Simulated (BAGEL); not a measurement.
# CH4BF2N (SMILES CNB(F)F) at HF/3-21G (density fitting with qzvpp-jkfit)

What is the energy change on altering one bond length of CH4BF2N at HF/3-21G (density fitting with qzvpp-jkfit)? 

Program for the calculation: BAGEL 1.2.2.

2 further runs of the same task are left out: 2 set aside as unsound or not needed.

## Step 1: The system as given

CH4BF2N has 9 atoms, charge 0, and is taken as a singlet. As SMILES, `CNB(F)F`. The shape is that of a PBE0-D4/def2-TZVP optimisation.

Bond lengths: C1–N2 1.444 Å, N2–B3 1.391 Å, B3–F4 1.332 Å, B3–F5 1.332 Å, C1–H6 1.094 Å, C1–H7 1.089 Å, C1–H8 1.094 Å, N2–H9 1.006 Å. Some angles: C1–N2–B3 126.1°, N2–B3–F4 121.7°, N2–B3–F5 120.9°, F4–B3–F5 117.4°, C1–N2–H9 115.8°, B3–N2–H9 118.0°, N2–C1–H6 111.6°, N2–C1–H7 109.2°, N2–C1–H8 111.6°, H6–C1–H7 108.0°.

## Step 2: The energy at HF/3-21G (density fitting with qzvpp-jkfit)

input.json

```json
{ "bagel" : [

{
  "title" : "molecule",
  "basis" : "3-21g",
  "df_basis" : "qzvpp-jkfit",
  "angstrom" : true,
  "geometry" : [
    { "atom" : "C", "xyz" : [   -1.124700,   -0.226500,   -0.072300 ] },
    { "atom" : "N", "xyz" : [    0.129200,    0.271100,    0.443000 ] },
    { "atom" : "B", "xyz" : [    1.376700,    0.124800,   -0.153600 ] },
    { "atom" : "F", "xyz" : [    1.528200,   -0.519600,   -1.308900 ] },
    { "atom" : "F", "xyz" : [    2.470500,    0.628700,    0.416000 ] },
    { "atom" : "H", "xyz" : [   -1.832000,    0.585600,   -0.263700 ] },
    { "atom" : "H", "xyz" : [   -0.945400,   -0.745300,   -1.013200 ] },
    { "atom" : "H", "xyz" : [   -1.592000,   -0.933300,    0.619500 ] },
    { "atom" : "H", "xyz" : [    0.078000,    0.768300,    1.316100 ] }
  ]
},
{
  "title" : "hf"
},
{
  "title" : "print",
  "file" : "orbitals.molden",
  "orbitals" : true
}

]}
```

The run is started by

```bash
BAGEL_NUM_THREADS=1 BAGEL input.json > input.out
```

Output:

```text
* using 1 threads per process

  ===============================================================
  ===============================================================

  *** Geometry ***

  { "atom" : "C", "xyz" : [     -2.125375,     -0.428023,     -0.136627 ] },
  { "atom" : "N", "xyz" : [      0.244153,      0.512305,      0.837149 ] },
  { "atom" : "B", "xyz" : [      2.601586,      0.235838,     -0.290262 ] },
  { "atom" : "F", "xyz" : [      2.887879,     -0.981902,     -2.473463 ] },
  { "atom" : "F", "xyz" : [      4.668568,      1.188071,      0.786126 ] },
  { "atom" : "H", "xyz" : [     -3.461978,      1.106624,     -0.498321 ] },
  { "atom" : "H", "xyz" : [     -1.786547,     -1.408413,     -1.914671 ] },
  { "atom" : "H", "xyz" : [     -3.008444,     -1.763681,      1.170685 ] },
  { "atom" : "H", "xyz" : [      0.147399,      1.451877,      2.487069 ] },

  Number of auxiliary basis functions:      453

  Since a DF basis is specified, we compute 2- and 3-index integrals:
    o Being stored without compression. Storage requirement is 0.010 GB

  Number of basis functions:       53
  Number of electrons      :       40

    * METHOD: MOLECULE                             0.17

  *** RHF ***

  === Nuclear Repulsion ===
   170.9007966291

      * DIIS with orbital gradients will be used.

  === RHF iteration (3-21g) ===
      0       -316.51378853          0.02787395           0.04
      1       -316.63845991          0.01374526           0.04
      2       -316.67012195          0.00127586           0.03
      3       -316.67062309          0.00024781           0.04
      4       -316.67063771          0.00007244           0.03
      5       -316.67063937          0.00001416           0.03
      6       -316.67063946          0.00000561           0.03
      7       -316.67063948          0.00000148           0.03
      8       -316.67063948          0.00000040           0.03
      9       -316.67063948          0.00000018           0.03
     10       -316.67063948          0.00000005           0.03
     11       -316.67063948          0.00000002           0.03
     12       -316.67063948          0.00000000           0.03
    * SCF iteration converged.

    * Permanent dipole moment:
           (    1.130665,    -0.097189,    -0.479014) a.u.

    * METHOD: HF                                   0.58

    * METHOD: PRINT                                0.01

  ===============================================================
```

Wall time 0.9 s (1 thread of Arm Neoverse V1, shared host); peak memory 0.085 GiB.

## Step 3: The distorted shape, same level

hf.json

```json
{ "bagel": [

{
  "title": "molecule",
  "basis": "3-21g",
  "df_basis": "qzvpp-jkfit",
  "angstrom": true,
  "geometry": [
    { "atom": "C", "xyz": [      -1.170154,      -0.033163,       0.274321 ] },
    { "atom": "N", "xyz": [       0.083746,       0.464437,       0.789621 ] },
    { "atom": "B", "xyz": [       1.331246,       0.318137,       0.193021 ] },
    { "atom": "F", "xyz": [       1.528200,      -0.519600,      -1.308900 ] },
    { "atom": "F", "xyz": [       2.425046,       0.822037,       0.762621 ] },
    { "atom": "H", "xyz": [      -1.877454,       0.778937,       0.082921 ] },
    { "atom": "H", "xyz": [      -0.990854,      -0.551963,      -0.666579 ] },
    { "atom": "H", "xyz": [      -1.637454,      -0.739963,       0.966121 ] },
    { "atom": "H", "xyz": [       0.032546,       0.961637,       1.662721 ] }
  ]
},

{
  "title": "hf"
},

{
  "title": "print",
  "file": "orbitals.molden",
  "orbitals": true
}

]}
```

The run is started by

```bash
BAGEL_NUM_THREADS=1 BAGEL hf.json > hf.out
```

Output:

```text
* using 1 threads per process

  ===============================================================
  ===============================================================

  *** Geometry ***

  { "atom" : "C", "xyz" : [     -2.211271,     -0.062669,      0.518392 ] },
  { "atom" : "N", "xyz" : [      0.158257,      0.877659,      1.492167 ] },
  { "atom" : "B", "xyz" : [      2.515690,      0.601192,      0.364757 ] },
  { "atom" : "F", "xyz" : [      2.887879,     -0.981902,     -2.473463 ] },
  { "atom" : "F", "xyz" : [      4.582673,      1.553425,      1.441145 ] },
  { "atom" : "H", "xyz" : [     -3.547874,      1.471978,      0.156698 ] },
  { "atom" : "H", "xyz" : [     -1.872443,     -1.043059,     -1.259652 ] },
  { "atom" : "H", "xyz" : [     -3.094340,     -1.398327,      1.825704 ] },
  { "atom" : "H", "xyz" : [      0.061503,      1.817231,      3.142087 ] },

  Number of auxiliary basis functions:      453

  Since a DF basis is specified, we compute 2- and 3-index integrals:
    o Being stored without compression. Storage requirement is 0.010 GB

  Number of basis functions:       53
  Number of electrons      :       40

    * METHOD: MOLECULE                             0.16

  *** RHF ***

  === Nuclear Repulsion ===
   161.3969176832

      * DIIS with orbital gradients will be used.

  === RHF iteration (3-21g) ===
      0       -316.39894825          0.03026611           0.03
      1       -316.54439094          0.01728577           0.03
      2       -316.59908453          0.00188409           0.03
      3       -316.60024161          0.00071189           0.03
      4       -316.60038588          0.00019964           0.03
      5       -316.60041064          0.00004464           0.03
      6       -316.60041199          0.00001264           0.03
      7       -316.60041206          0.00000348           0.03
      8       -316.60041206          0.00000104           0.03
      9       -316.60041206          0.00000044           0.03
     10       -316.60041206          0.00000015           0.03
     11       -316.60041206          0.00000007           0.03
     12       -316.60041206          0.00000002           0.03
     13       -316.60041206          0.00000001           0.03
    * SCF iteration converged.

    * Permanent dipole moment:
           (    1.302321,    -0.382380,    -1.019112) a.u.

    * METHOD: HF                                   0.56

    * METHOD: PRINT                                0.01

  ===============================================================
```

It took 0.85 s on 1 thread of Arm Neoverse V1, shared host; peak memory 0.085 GiB.

## Step 4: Outcome

Level: HF/3-21G (density fitting with qzvpp-jkfit).

| quantity | value |
| --- | --- |
| first shape: total energy | -316.67064 Eh |
| first shape: dipole moment | 3.13 D |
| first shape: HOMO energy | -11.15 eV |
| first shape: LUMO energy | 6.61 eV |
| first shape: HOMO–LUMO gap | 17.76 eV |
| distorted shape: total energy | -316.60041 Eh |
| distorted shape: dipole moment | 4.31 D |
| distorted shape: HOMO energy | -11.72 eV |
| distorted shape: LUMO energy | 5.32 eV |
| distorted shape: HOMO–LUMO gap | 17.03 eV |
| energy change with the B3–F4 bond stretched from 1.332 to 1.731 Å | 1.911 eV |

**Reading.** With the B3–F4 bond stretched from 1.332 to 1.731 Å the energy rises by 1.91 eV (184 kJ/mol). The first shape isn't relaxed at this level, so the change isn't measured from a minimum.
